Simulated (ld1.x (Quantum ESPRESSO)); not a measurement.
# Pseudopotential generation for tungsten: PAW, LDA (PW92), part 2 of 2

Task: generate the file, and judge it by its errors in other configurations, its logarithmic derivatives, its ghosts and its cutoff.

ld1.x (Quantum ESPRESSO) 7.5; LDA (PW92), scalar-relativistic. Earlier steps stand in the parts before.

### 3 Configuration tests

File W.test.in:

```
 &input
   title='W', zed=74., rel=1, dft='PW', iswitch=2,
   config='[Xe] 4f14 5d5 6s1 6p0'
 /
 &test
   file_pseudo='W.UPF', nconf=10,
   configts(1)='5p6 5d5 6s1 6p0',
   configts(2)='5p6 5d4 6s2 6p0',
   configts(3)='5p6 5d4 6s1 6p0',
   configts(4)='5p6 5d4 6s0 6p0',
   configts(5)='5p5 5d4 6s2 6p0',
   configts(6)='5p6 5d4 6s1.5 6p0',
   configts(7)='5p6 5d5 6s0 6p0',
   configts(8)='5p6 5d3 6s0 6p0',
   configts(9)='5p6 5d5 6s1 6p0', lsdts(9)=1,
   configts(10)='5p6 5d4 6s2 6p0', lsdts(10)=1
 /
```

Command:

```
$ ld1.x < W.test.in > W.test.out
```

W.test.out, the pseudopotential blocks, each with the warnings that came before it:

```text
     ---------------------- Testing the pseudopotential ----------------------

     W
     scalar relativistic calculation

     atomic number is 74.00   valence charge is 12.00
     dft =SLA  PW   NOGX NOGC   lsd =0 sic =0 latt =0  beta=0.20 tr2=1.0E-14
     mesh =1273 r(mesh) =  99.08072 xmin = -7.00 dx = 0.01250

     n l     nl             e AE (Ry)        e PS (Ry)    De AE-PS (Ry)
     2 1     5P   1( 6.00)       -3.05721       -3.05722        0.00000
     3 2     5D   1( 5.00)       -0.25865       -0.25865        0.00000
     1 0     6S   1( 1.00)       -0.39415       -0.39416        0.00000
     3 1     6P   1( 0.00)       -0.09181       -0.09181       -0.00000

     eps = 4.1E-15  iter =  4

     Etot =  -32266.076174 Ry,  -16133.038087 Ha, -439002.330704 eV
     Etotps =  -700.696666 Ry,    -350.348333 Ha,   -9533.463806 eV

     Ekin =     190.138601 Ry,      95.069301 Ha,    2586.967458 eV
     Encl =    -339.261232 Ry,    -169.630616 Ha,   -4615.884212 eV
     Ehrt =      75.170954 Ry,      37.585477 Ha,    1022.752927 eV
     Ecxc =    -626.744988 Ry,    -313.372494 Ha,   -8527.299979 eV
     (Ecc =      -6.905819 Ry,      -3.452910 Ha,     -93.958455 eV)

     ---------------------- End of pseudopotential test ----------------------

     ---------------------- Testing the pseudopotential ----------------------

     W
     [...]
     n l     nl             e AE (Ry)        e PS (Ry)    De AE-PS (Ry)
     2 1     5P   1( 6.00)       -3.18880       -3.19220        0.00340
     3 2     5D   1( 4.00)       -0.34392       -0.34461        0.00069
     1 0     6S   1( 2.00)       -0.43387       -0.43388        0.00001
     3 1     6P   1( 0.00)       -0.10752       -0.10781        0.00028

     eps = 8.4E-15  iter = 21

     Etot =  -32266.189607 Ry,  -16133.094803 Ha, -439003.874037 eV
     Etotps =  -700.810092 Ry,    -350.405046 Ha,   -9535.007045 eV
     dEtot_ae =      -0.113433 Ry
     dEtot_ps =      -0.113426 Ry,   Delta E=      -0.000007 Ry

     [...]
     ---------------------- End of pseudopotential test ----------------------

     ---------------------- Testing the pseudopotential ----------------------

     W
     [...]
     n l     nl             e AE (Ry)        e PS (Ry)    De AE-PS (Ry)
     2 1     5P   1( 6.00)       -3.74601       -3.77419        0.02818  !
     3 2     5D   1( 4.00)       -0.88164       -0.89000        0.00836  !
     1 0     6S   1( 1.00)       -0.91714       -0.92422        0.00708  !
     3 1     6P   1( 0.00)       -0.51389       -0.51200       -0.00189

     eps = 5.7E-15  iter = 15

     Etot =  -32265.518907 Ry,  -16132.759454 Ha, -438994.748703 eV
     Etotps =  -700.136463 Ry,    -350.068232 Ha,   -9525.841862 eV
     dEtot_ae =       0.557267 Ry
     dEtot_ps =       0.560203 Ry,   Delta E=      -0.002936 Ry

     [...]
     ---------------------- End of pseudopotential test ----------------------

     Warning: n=2, l=1 expected 0 nodes, found 1
     ---------------------- Testing the pseudopotential ----------------------

     W
     [...]
     n l     nl             e AE (Ry)        e PS (Ry)    De AE-PS (Ry)
     2 1     5P   1( 6.00)       -4.37973       -4.46040        0.08067  !
     3 2     5D   1( 4.00)       -1.48444       -1.51508        0.03064  !
     1 0     6S   1( 0.00)       -1.44326       -1.47113        0.02787  !
     3 1     6P   1( 0.00)       -0.96766       -0.96633       -0.00134

     eps = 3.7E-15  iter = 16

     Etot =  -32264.341576 Ry,  -16132.170788 Ha, -438978.730305 eV
     Etotps =  -698.942766 Ry,    -349.471383 Ha,   -9509.600782 eV
     dEtot_ae =       1.734597 Ry
     dEtot_ps =       1.753900 Ry,   Delta E=      -0.019303 Ry

     [...]
     ---------------------- End of pseudopotential test ----------------------

     BEWARE! Errors in PS-KS equations
     Warning: n=1, l=0 expected 0 nodes, found 2
     Warning: n=3, l=1 expected 1 nodes, found 3
     Warning: n=3, l=2 expected 0 nodes, found 2
     ---------------------- Testing the pseudopotential ----------------------

     W
     [...]
     n l     nl             e AE (Ry)        e PS (Ry)    De AE-PS (Ry)
     2 1     5P   1( 5.00)       -4.07360       -4.42671        0.35311  !
     3 2     5D   1( 4.00)       -1.08969       -1.27530        0.18562  !
     1 0     6S   1( 2.00)       -1.00812       -1.14167        0.13356  !
     3 1     6P   1( 0.00)       -0.56551       -0.56551        0.00000

     eps = 4.8E-19  iter = 40

     Etot =  -32262.575924 Ry,  -16131.287962 Ha, -438954.707374 eV
     Etotps =  -637.080939 Ry,    -318.540470 Ha,   -8667.927757 eV
     dEtot_ae =       3.500250 Ry
     dEtot_ps =      63.615726 Ry,   Delta E=     -60.115476 Ry

     [...]
     ---------------------- End of pseudopotential test ----------------------

     ---------------------- Testing the pseudopotential ----------------------

     W
     [...]
     n l     nl             e AE (Ry)        e PS (Ry)    De AE-PS (Ry)
     2 1     5P   1( 6.00)       -3.45649       -3.46929        0.01280  !
     3 2     5D   1( 4.00)       -0.60333       -0.60647        0.00314
     1 0     6S   1( 1.50)       -0.66864       -0.67094        0.00230
     3 1     6P   1( 0.00)       -0.30233       -0.30155       -0.00078

     eps = 8.1E-15  iter = 24

     Etot =  -32265.914717 Ry,  -16132.957358 Ha, -439000.133971 eV
     Etotps =  -700.534616 Ry,    -350.267308 Ha,   -9531.259002 eV
     dEtot_ae =       0.161457 Ry
     dEtot_ps =       0.162050 Ry,   Delta E=      -0.000593 Ry

     [...]
     ---------------------- End of pseudopotential test ----------------------

     ---------------------- Testing the pseudopotential ----------------------

     W
     [...]
     n l     nl             e AE (Ry)        e PS (Ry)    De AE-PS (Ry)
     2 1     5P   1( 6.00)       -3.58109       -3.60257        0.02147  !
     3 2     5D   1( 5.00)       -0.76657       -0.77302        0.00645  !
     1 0     6S   1( 0.00)       -0.85431       -0.86034        0.00604  !
     3 1     6P   1( 0.00)       -0.47355       -0.47118       -0.00237

     eps = 7.8E-15  iter = 14

     Etot =  -32265.456729 Ry,  -16132.728364 Ha, -438993.902722 eV
     Etotps =  -700.074778 Ry,    -350.037389 Ha,   -9525.002597 eV
     dEtot_ae =       0.619445 Ry
     dEtot_ps =       0.621887 Ry,   Delta E=      -0.002442 Ry

     [...]
     ---------------------- End of pseudopotential test ----------------------

     ---------------------- Testing the pseudopotential ----------------------

     W
     [...]
     n l     nl             e AE (Ry)        e PS (Ry)    De AE-PS (Ry)
     2 1     5P   1( 6.00)       -5.30081       -5.47405        0.17324  !
     3 2     5D   1( 3.00)       -2.31060       -2.38488        0.07428  !
     1 0     6S   1( 0.00)       -2.10579       -2.17410        0.06831  !
     3 1     6P   1( 0.00)       -1.53860       -1.55566        0.01706  !

     eps = 3.3E-15  iter = 33

     Etot =  -32262.452289 Ry,  -16131.226144 Ha, -438953.025236 eV
     Etotps =  -697.002064 Ry,    -348.501032 Ha,   -9483.196195 eV
     dEtot_ae =       3.623885 Ry
     dEtot_ps =       3.694601 Ry,   Delta E=      -0.070716 Ry

     [...]
     ---------------------- End of pseudopotential test ----------------------

     ---------------------- Testing the pseudopotential ----------------------

     W
     [...]
     n l     nl             e AE (Ry)        e PS (Ry)    De AE-PS (Ry)
     2 1     5P   1( 3.00)       -3.08524       -3.07725       -0.00799  !
     3 2     5D   1( 5.00)       -0.31088       -0.30855       -0.00233
     1 0     6S   1( 1.00)       -0.43896       -0.43729       -0.00167
     3 1     6P   1( 0.00)       -0.11251       -0.11424        0.00173
     2 1     5P   2( 3.00)       -2.92501       -2.91923       -0.00577  !
     3 2     5D   2( 0.00)       -0.10000       -0.10214        0.00214
     1 0     6S   2( 0.00)       -0.25651       -0.25665        0.00015
     3 1     6P   2( 0.00)       -0.02302       -0.02413        0.00111

     eps = 9.2E-15  iter = 16

     Etot =  -32266.372084 Ry,  -16133.186042 Ha, -439006.356765 eV
     Etotps =  -700.987214 Ry,    -350.493607 Ha,   -9537.416920 eV
     dEtot_ae =      -0.295910 Ry
     dEtot_ps =      -0.290548 Ry,   Delta E=      -0.005362 Ry

     [...]
     ---------------------- End of pseudopotential test ----------------------

     ---------------------- Testing the pseudopotential ----------------------

     W
     [...]
     n l     nl             e AE (Ry)        e PS (Ry)    De AE-PS (Ry)
     2 1     5P   1( 3.00)       -3.23040       -3.22974       -0.00066
     3 2     5D   1( 4.00)       -0.39817       -0.39711       -0.00106
     1 0     6S   1( 1.00)       -0.47044       -0.46946       -0.00098
     3 1     6P   1( 0.00)       -0.12346       -0.12480        0.00133
     2 1     5P   2( 3.00)       -3.09615       -3.09736        0.00121
     3 2     5D   2( 0.00)       -0.24698       -0.24951        0.00253
     1 0     6S   2( 1.00)       -0.37358       -0.37356       -0.00002
     3 1     6P   2( 0.00)       -0.08414       -0.08490        0.00076

     eps = 1.5E-15  iter = 27

     Etot =  -32266.339840 Ry,  -16133.169920 Ha, -439005.918070 eV
     Etotps =  -700.956906 Ry,    -350.478453 Ha,   -9537.004556 eV
     dEtot_ae =      -0.263666 Ry
     dEtot_ps =      -0.260240 Ry,   Delta E=      -0.003426 Ry

     [...]
     ---------------------- End of pseudopotential test ----------------------
```

1 test gave no usable energy difference (5p5 5d4 6s2 6p0).

Excitation and ionisation energies from 5p6 5d5 6s1 6p0, with the error of the potential. Spin-polarised rows fill open shells by Hund's rule and count from the unpolarised reference. A star marks tests that logged a warning.

```tsv
valence configuration	charge	ΔE all-electron (eV)	error AE − PS (meV)
5p6 5d4 6s2 6p0	0	-1.543	-0.1
5p6 5d4 6s1 6p0	+1	7.582	-40
5p6 5d4 6s0 6p0 *	+2	23.600	-263
5p6 5d4 6s1.5 6p0	+0.5	2.197	-8.1
5p6 5d5 6s0 6p0	+1	8.428	-33
5p6 5d3 6s0 6p0	+3	49.305	-962
5p6 5d5 6s1 6p0 (spin-polarised)	0	-4.026	-73
5p6 5d4 6s2 6p0 (spin-polarised)	0	-3.587	-47
```

### 4 Scattering by logarithmic derivatives

Taken from the files of the generation run. The phase is arctan(r·u′/u) with u = r·R, unwrapped, with energies in Ry. A pole is an energy at which the radial function vanishes at the test radius. The pseudo phase is shifted by a multiple of π to meet the all-electron one at the reference energy. Levels narrower than the energy grid can be missing from the poles. Left out: p, d, where the overlap operator is not positive , so their phases aren't trusted. The last column is the largest difference on the grid between −1 and +1 Ry.

```tsv
channel	radius (bohr)	reference (Ry)	poles AE	poles PS	window around the reference with phases within 0.05 rad (Ry)	largest difference near zero (rad)
s	3.05	-0.39	1.04	-4.05, 1.04	-4.0 to 3.4	0.000
```

Phases (rad) along the scan:

```
E (Ry)    s AE    s PS
 -5.00   1.412   4.552
 -4.48   1.400   4.540
 -3.96   1.386   1.389
 -3.44   1.368   1.368
 -2.92   1.344   1.344
 -2.40   1.308   1.308
 -1.88   1.250   1.249
 -1.36   1.132   1.131
 -0.84   0.770   0.770
 -0.32  -0.658  -0.658
  0.20  -1.334  -1.334
  0.72  -1.512  -1.512
  1.24  -1.600  -1.600
  1.76  -1.666  -1.666
  2.28  -1.734  -1.735
  2.80  -1.829  -1.835
  3.32  -2.023  -2.056
  3.84  -2.697  -2.965
  4.36  -4.008  -4.194
  4.88  -4.399  -4.484
```

### 5 Plane-wave convergence, by spherical Bessel functions

A separate test, outside the generator: the pseudo-atom's Hamiltonian at the reference potential is diagonalised in spherical Bessel functions j_l(qr) that vanish at 20 bohr, with q² up to the cutoff.

No cutoffs are read. The overlap operator is not positive in p, d (lowest eigenvalue -8.214), so the test is not defined there. Ghost test: ghost state, bound below the all-electron valence or empty levels of the same l: s at -55.1 eV (p, d not tested).

### 6 What came out

What follows sums up all 2 parts.

| quantity | value |
| --- | --- |
| cutoffs | not determined |
| bound ghosts | s at -55.13 eV |
| largest test error (AE − PS), unpolarised tests | -962 meV, for 5p6 5d3 6s0 6p0 (1 test unsolved) |
| largest phase difference near zero energy, channels read | 0.000 rad |
| lowest eigenvalue of the overlap (Bessel basis) | -8.214 (d) |

A bound ghost (s) makes it unfit for use: electrons can fall into a state that the atom doesn't have. The overlap operator is not positive definite in p, d, so a plane-wave run would break down once the basis is large enough. By total energies transferability is poor: the largest error is 962 meV on 49.3 eV, for 5p6 5d3 6s0 6p0. That test lies far up in energy; among those under 40 eV, nearer to bonding, the largest error is 263 meV. Of the tests 1 gave no usable energy difference, which is a warning in itself. No cutoffs are read. Near zero energy the phases of the channels with partial waves that could be evaluated agree within 0.001 rad. The pseudo curves have a pole with no partner nearby in the atom's: s at -4.05 Ry. Note that the frozen 4f shell (-32 eV) lies hardly deeper, if at all, than the valence 5p shell (-42 eV). All of this concerns the isolated atom, not yet a solid.

The run behind this took 3.7 s (wall time) on one thread of Arm Neoverse V1. The machine was shared with other jobs.
